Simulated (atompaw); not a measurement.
# A PAW (atompaw) potential for potassium, from input to tests

Do these settings give a usable potential? It is generated, then checked for scattering, ghosts and hardness.

Program: atompaw 4.2.0.5. Reference atom: LDA (PW92), scalar-relativistic, spherical and spin-unpolarised. All values are calculated.

## 1. The atom and the settings

The settings as typed:

| Item | Value |
| --- | --- |
| element | potassium (K, Z = 19) |
| type | PAW |
| frozen core | [Ne] 3s2 |
| valence charge | 7 |
| reference configuration | 3p6 4s1 4p0 |
| partial waves | 4s (bound); 4s channel at 0.7 Ry; 3p (bound); 4p (bound, empty); 3d channel at 0.35 Ry |
| local potential | bessel scheme, radius 2.35 bohr |
| core correction | smooth core density matched at 2.30 bohr |
| augmentation charge | gaussian compensation charge, radius 2.70 bohr; PAW radius 3.00 bohr; waves and projectors: bloechl |

An earlier all-electron run gives the scale for the radii.

All-electron outer shells of the reference configuration (LDA (PW92), scalar-relativistic, ld1.x):

| shell | level (eV) | outermost node (bohr) | outermost maximum (bohr) |
| --- | --- | --- | --- |
| 2p | -280.02 | – | 0.26 |
| 3s | -35.18 | 0.48 | 1.07 |
| 3p | -18.84 | 0.45 | 1.15 |
| 4s | -2.43 | 1.59 | 4.03 |
| 4p | -0.84 | 1.88 | 5.71 |

## 2. The generation run

K.input

```
K 19
LDA-PW scalarrelativistic loggrid 1500 logderivrange -3 5 201
4 4 0 0 0 0
4 0 1
4 1 0
0 0 0
c
c
c
v
c
v
v
2
3.00 2.70 2.35 2.30
y
0.7
n
n
y
0.35
n
bloechl gaussian
bessel
PWSCFOUT
UPFDX 0.0125d0 UPFXMIN -7.d0 UPFZMESH 19.d0
END
```

Run with:

```
$ atompaw < K.input > K.log
```

Output in the file K (summary file):

```text
 Completed calculations for K (AE)

 Exchange-correlation type: LDA, Perdew-Wang correlation

 Radial integration grid is logarithmic 
 r0 =   4.2633078E-04 h =   8.1002849E-03   n =      1500 rmax =   8.0000000E+01

 Scalar relativistic calculation

 AEatom converged in  32 iterations
   nz     =  19.00
   delta  =       4.218328818209E-17

 All Electron Orbital energies:         
  n  l      occupancy      energy
  1  0      2.0000000E+00 -2.5809277E+02
  2  0      2.0000000E+00 -2.5890133E+01
  3  0      2.0000000E+00 -2.5858139E+00
  4  0      1.0000000E+00 -1.7843868E-01
  2  1      6.0000000E+00 -2.0581234E+01
  3  1      6.0000000E+00 -1.3846345E+00
  4  1      0.0000000E+00 -6.1618160E-02

 Total energy
   Total                    :    -1201.11737189017117

 ---
 Completed calculations for K (SC)

 Exchange-correlation type: LDA, Perdew-Wang correlation

 Radial integration grid is logarithmic 
 r0 =   4.2633078E-04 h =   8.1002849E-03   n =      1500 rmax =   8.0000000E+01

 Scalar relativistic calculation

 SCatom converged in   1 iterations
   nz     =  19.00
   delta  =       2.598252090433E-17

 Valence Electron Orbital energies:         
  n  l      occupancy      energy
   4  0      1.0000000E+00 -1.7843868E-01
   3  1      6.0000000E+00 -1.3846345E+00
   4  1      0.0000000E+00 -6.1618160E-02

 Total energy
   Total                    :    -1201.11737189065229
   Valence                  :      -88.24067914764551

 PAW parameters: 
       lmax =            2
         rc =    3.0079984060674043     
        irc =         1095
   rc_shape =    2.7073097614732218     
    rc_vloc =    2.3589753291243070     
    rc_core =    2.3023308941319285     
   Vloc: truncated form - Vps(r)=A.sin(qr)/r for r<rc
   Projector type: Bloechl + Gram-Schmidt ortho.
   Gaussian compensation charge shape with gausstol =   1.0000E-04

 Number of basis functions     5
 No.   n  nodes  l      Energy         Cp coeff         Occ
  1    4    3    0   -0.1784387E+00 -0.9206231E+01  0.1000000E+01
  2  999    4    0    0.7000000E+00  0.1536591E+01  0.0000000E+00
  3    3    1    1   -0.1384634E+01  0.4596783E+01  0.6000000E+01
  4    4    2    1   -0.6161816E-01  0.5436134E+01  0.0000000E+00
  5  999    0    2    0.3500000E+00  0.4731456E+01  0.0000000E+00

 Eigenvalues of overlap operator (in the basis of projectors):
    1        2.12492083E-02
    2        8.07760860E-01
    3        2.82012235E+00
    4        2.70559369E+01
    5        2.73262085E+01

 Orbital leakage outside PAW augmentation regions
   orb  is_core?  %out_of_sphere
   1 0    T           0.00
   2 0    T           0.00
   3 0    T           0.48
   4 0    F          86.30
   2 1    T           0.00
   3 1    F           2.11
   4 1    F          96.50

 Summary of PAW energies
   Total valence energy     :    -88.24063758457288
   Smooth energy            :     13.77890171225522
   One center               :   -102.01953929682810
   Smooth kinetic           :      8.10465974347370
   Vloc energy              :      3.65134857368795
   Smooth exch-corr         :     -3.59198535082820
   One-center xc            :    -59.97316314448139
```

It took 3 s on 1 thread, shared host.

Partial waves on a coarse radial grid (AE all-electron, PS pseudo):

| r (bohr) | 3p AE | 3p PS |
| --- | --- | --- |
| 0.115 | -0.3180 | 0.0127 |
| 0.231 | -0.4316 | 0.0502 |
| 0.346 | -0.2580 | 0.1084 |
| 0.462 | 0.0277 | 0.1832 |
| 0.577 | 0.3093 | 0.2670 |
| 0.692 | 0.5405 | 0.3537 |
| 0.808 | 0.7090 | 0.4378 |
| 0.923 | 0.8151 | 0.5124 |
| 1.038 | 0.8704 | 0.5740 |
| 1.154 | 0.8864 | 0.6205 |
| 1.269 | 0.8736 | 0.6499 |
| 1.385 | 0.8409 | 0.6629 |
| 1.500 | 0.7959 | 0.6607 |
| 1.615 | 0.7435 | 0.6456 |
| 1.731 | 0.6872 | 0.6196 |
| 1.846 | 0.6304 | 0.5860 |
| 1.962 | 0.5742 | 0.5467 |
| 2.077 | 0.5207 | 0.5046 |
| 2.192 | 0.4701 | 0.4615 |
| 2.308 | 0.4226 | 0.4183 |
| 2.423 | 0.3790 | 0.3772 |
| 2.538 | 0.3391 | 0.3384 |
| 2.654 | 0.3025 | 0.3023 |
| 2.769 | 0.2695 | 0.2695 |
| 2.885 | 0.2396 | 0.2396 |
| 3.000 | 0.2129 | 0.2129 |

## 3. Does it scatter like the atom?

Taken from the files of the generation run. The phase is arctan(r·u′/u) with u = r·R, unwrapped, with energies in Ry. A pole is an energy at which the radial function vanishes at the test radius. The pseudo phase is shifted by a multiple of π to meet the all-electron one at the reference energy. Levels narrower than the energy grid can be missing from the poles. The last column is the largest difference on the grid between −1 and +1 Ry.

| channel | radius (bohr) | reference (Ry) | poles AE | poles PS | window around the reference with phases within 0.05 rad (Ry) | largest difference near zero (rad) |
| --- | --- | --- | --- | --- | --- | --- |
| s | 3.01 | -0.18 | -2.54, 2.28 | -1.26, 2.35 | -1.1 to 3.8 | 0.007 |
| p | 3.01 | -0.06 | -1.28, 3.02 | -1.28, 3.12 | below 4.7 | 0.009 |
| d | 3.01 | 0.35 | 0.62, 4.09 | 0.64 | 0.2 to 1.0 | 0.052 |

Phases (rad) along the scan:

| E (Ry) | d AE | d PS | p AE | p PS |
| --- | --- | --- | --- | --- |
| -3.00 | 1.382 | 1.384 | 1.359 | 1.359 |
| -2.52 | 1.365 | 1.368 | 1.330 | 1.330 |
| -2.04 | 1.343 | 1.347 | 1.274 | 1.274 |
| -1.56 | 1.311 | 1.317 | 0.895 | 0.896 |
| -1.08 | 1.260 | 1.270 | -1.728 | -1.728 |
| -0.60 | 1.157 | 1.174 | -1.858 | -1.858 |
| -0.12 | 0.758 | 0.805 | -1.991 | -1.991 |
| 0.36 | -1.278 | -1.278 | -2.281 | -2.280 |
| 0.84 | -1.694 | -1.667 | -3.238 | -3.229 |
| 1.32 | -1.924 | -1.821 | -4.202 | -4.192 |
| 1.80 | -2.485 | -2.005 | -4.491 | -4.483 |
| 2.28 | -3.968 | -2.424 | -4.612 | -4.604 |
| 2.76 | -4.440 | -3.509 | -4.683 | -4.674 |
| 3.24 | -4.590 | -4.205 | -4.735 | -4.723 |
| 3.72 | -4.669 | -4.437 | -4.782 | -4.765 |
| 4.20 | -4.724 | -4.545 | -4.832 | -4.806 |
| 4.68 | -4.773 | -4.607 | -4.900 | -4.853 |

## 4. Cutoff and ghost test in a Bessel basis

A separate test, outside the generator: the pseudo-atom's Hamiltonian at the reference potential is diagonalised in spherical Bessel functions j_l(qr) that vanish at 20 bohr, with q² up to the cutoff.

All-electron valence levels (Ry): 4s -0.1784, 3p -1.3846, 4p -0.0616. The lowest levels of each channel (Ry) by cutoff; the last column sums, over occupied levels, occupation times the distance from the level at 400 Ry. A positive value at high cutoff is not a bound level.

| cutoff (Ry) | s #1 | s #2 | p #1 | p #2 | d #1 | f #1 | Σ f·Δε (mRy) |
| --- | --- | --- | --- | --- | --- | --- | --- |
| 8 | -0.1792 | -0.0045 | -1.3448 | -0.0548 | 0.0138 | 0.0872 | 239.5 |
| 10 | -0.6932 | -0.1784 | -1.3678 | -0.0577 | 0.0127 | 0.0872 | 100.8 |
| 12 | -1.0984 | -0.1784 | -1.3784 | -0.0597 | 0.0122 | 0.0872 | 37.4 |
| 15 | -1.2298 | -0.1784 | -1.3835 | -0.0610 | 0.0120 | 0.0872 | 6.9 |
| 18 | -1.2550 | -0.1784 | -1.3843 | -0.0613 | 0.0119 | 0.0872 | 2.1 |
| 21 | -1.2557 | -0.1784 | -1.3845 | -0.0613 | 0.0119 | 0.0872 | 0.5 |
| 25 | -1.2560 | -0.1784 | -1.3846 | -0.0614 | 0.0119 | 0.0872 | 0.1 |
| 30 | -1.2564 | -0.1784 | -1.3846 | -0.0614 | 0.0119 | 0.0872 | 0.0 |
| 400 | -1.2565 | -0.1784 | -1.3846 | -0.0614 | 0.0119 | 0.0872 | 0.0 |

The sum stays within 10 mRy from 15 Ry and within 1 mRy from 21 Ry. The sum leaves out empty levels, which can need more. Ghost test: ghost state, bound below the all-electron valence or empty levels of the same l: s at -17.1 eV.

## 5. Summary of results

```
                                                quantity                     value
               cutoffs for 10 and 1 mRy, occupied levels           15 Ry and 21 Ry
                                            bound ghosts            s at -17.10 eV
largest phase difference near zero energy, channels read                 0.052 rad
         lowest eigenvalue of the overlap (Bessel basis)                 0.011 (s)
        share of valence orbitals outside the PAW sphere  4s 86 %, 3p 2 %, 4p 96 %
                                                UPF file                   written
```

In words: A bound ghost (s) makes it unfit for use: electrons can fall into a state that the atom doesn't have. It counts as soft on the atom at that tolerance, with 15 Ry needed at the looser tolerance. The slowest occupied level is 3p: taken alone it needs 18 Ry to come within 1 mRy, against 6 Ry or less for 4s. Near zero energy the largest phase difference among the channels read is 0.05 rad, in the d channel. These are tests on the free atom; a crystal test is still owed.
